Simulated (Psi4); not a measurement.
# BCl3 (boron trichloride) at PBE/6-31+G(d) (spherical functions)

We compute energy and gradient of BCl3 (boron trichloride). Input form: a Python script.

Program for the calculation: Psi4 1.11.

2 further runs of the same task are left out: 1 that didn't finish, 1 set aside as unsound or not needed.

**1. Starting point**

The species is BCl3 (4 atoms), meant as a singlet with charge 0. SMILES: `ClB(Cl)Cl`. Geometry: relaxed at GFN2-xTB.

Bond lengths: B1–Cl2 1.722 Å, B1–Cl3 1.723 Å, B1–Cl4 1.724 Å. Angles: Cl2–B1–Cl3 120.0°, Cl2–B1–Cl4 120.0°, Cl3–B1–Cl4 120.0°.

**2. Energy and gradient at PBE/6-31+G(d) (spherical functions)**

Contents of run.py:

```python
import psi4

psi4.set_memory('1600 MB')
psi4.set_num_threads(1)
psi4.core.set_output_file('psi4.out', False)

molecule = psi4.geometry("""
0 1
B      0.000530     0.000400     0.004030
Cl     1.722160    -0.027500     0.011870
Cl    -0.837250     1.505610    -0.018540
Cl    -0.885440    -1.478510     0.002640
symmetry c1
""")

options = {'basis': '6-31+G*', 'puream': True, 'e_convergence': 1e-09, 'd_convergence': 1e-08, 'scf_type': 'pk', 'dft_radial_points': 99, 'dft_spherical_points': 590}
psi4.set_options(options)

E = psi4.gradient("pbe", molecule=molecule)
print('gradient / Eh bohr^-1')
print(E.np.round(6))
for k, v in sorted(psi4.core.scalar_variables().items()):
    print(f'{k:45s} {v:18.10f}')
```

The run is started by

```console
python run.py
```

psi4.out:

```text
[...]
  Running in c1 symmetry.
[...]
  Nuclear repulsion =  232.068676989029029
[...]
  Multiplicity = 1
[...]
  Nalpha       = 28
  Nbeta        = 28
[...]
    Number of basis functions: 84
[...]
   @RKS iter   1: -1404.77933627897983    1.59947e-01   5.46768e-03 ADIIS/DIIS
[...]
   @RKS iter  10: -1404.90948336789324   -5.68434e-12   6.05679e-10 DIIS
[...]
    Orbital Energies [Eh]
    ---------------------
    Doubly Occupied:
       1A   -100.691522     2A   -100.691397     3A   -100.691237
       4A     -9.206071     5A     -9.205928     6A     -9.205746
       7A     -7.028621     8A     -7.028485     9A     -7.028312
      10A     -7.022570    11A     -7.022428    12A     -7.022247
      13A     -7.019981    14A     -7.019843    15A     -7.019665
      16A     -6.645834    17A     -0.831838    18A     -0.782120
      19A     -0.781820    20A     -0.488310    21A     -0.422510
      22A     -0.422396    23A     -0.379486    24A     -0.318326
      25A     -0.318254    26A     -0.314416    27A     -0.314218
      28A     -0.283439
[...]
  @RKS Final Energy: -1404.90948336789324
   => Energetics <=
    Nuclear Repulsion Energy =            232.0686769890290293
    One-Electron Energy =               -2401.0974846986796365
    Two-Electron Energy =                 852.3878767103975633
    DFT Exchange-Correlation Energy =     -88.2685523686399591
    Empirical Dispersion Energy =           0.0000000000000000
    VV10 Nonlocal Energy =                  0.0000000000000000
    Total Energy =                      -1404.9094833678932446
[...]
 Multipole Moments:
 ------------------------------------------------------------------------------------
     Multipole            Electronic (a.u.)      Nuclear  (a.u.)        Total (a.u.)
 ------------------------------------------------------------------------------------
 L = 1.  Multiply by 2.5417464519 to convert [e a0] to [Debye]
 Dipole X            :          0.0037689           -0.0004256            0.0033433
 Dipole Y            :          0.0025310           -0.0003212            0.0022098
 Dipole Z            :          0.0050766           -0.0032361            0.0018406
 Magnitude           :                                                    0.0044100
[...]
  -Total Gradient:
     Atom            X                  Y                   Z
    ------   -----------------  -----------------  -----------------
       1        0.000667288371     0.000442482398     0.000661198955
       2       -0.019111955891     0.000311924867    -0.000365631340
       3        0.009101345892    -0.016338467016    -0.000033431505
       4        0.009348484479     0.015586471748    -0.000262980486
[...]
```

On the terminal:

```text
gradient / Eh bohr^-1
[[ 6.6700e-04  4.4200e-04  6.6100e-04]
 [-1.9112e-02  3.1200e-04 -3.6600e-04]
 [ 9.1010e-03 -1.6338e-02 -3.3000e-05]
 [ 9.3480e-03  1.5586e-02 -2.6300e-04]]
CURRENT ENERGY                                  -1404.9094833679
CURRENT REFERENCE ENERGY                        -1404.9094833679
DD SOLVATION ENERGY                                 0.0000000000
DFT FUNCTIONAL TOTAL ENERGY                     -1404.9094833679
DFT TOTAL ENERGY                                -1404.9094833679
DFT VV10 ENERGY                                     0.0000000000
DFT XC ENERGY                                     -88.2685523686
GRID ELECTRONS ALPHA                               27.9999998685
GRID ELECTRONS BETA                                27.9999998685
GRID ELECTRONS TOTAL                               55.9999997370
NUCLEAR REPULSION ENERGY                          232.0686769890
ONE-ELECTRON ENERGY                             -2401.0974846987
PCM POLARIZATION ENERGY                             0.0000000000
PE ENERGY                                           0.0000000000
SCF ITERATION ENERGY                            -1404.9094833679
SCF ITERATIONS                                     10.0000000000
SCF TOTAL ENERGY                                -1404.9094833679
TWO-ELECTRON ENERGY                               852.3878767104
XC GRID RADIAL POINTS                              99.0000000000
XC GRID SPHERICAL POINTS                          590.0000000000
XC GRID TOTAL POINTS                           226672.0000000000
```

Run time: 9 s. Hardware: 1 thread of Intel Xeon 6975P-C (Granite Rapids), shared host; peak memory 0.76 GiB.

**3. Summary of results**

Level: PBE/6-31+G* (spherical functions).

```
                quantity           value
            total energy  -1404.90948 Eh
           dipole moment          0.01 D
             HOMO energy        -7.71 eV
             LUMO energy        -2.60 eV
           HOMO–LUMO gap         5.11 eV
largest force on an atom      0.983 eV/Å
```

The largest force is 0.98 eV/Å: the shape isn't a stationary point for this species at this level.
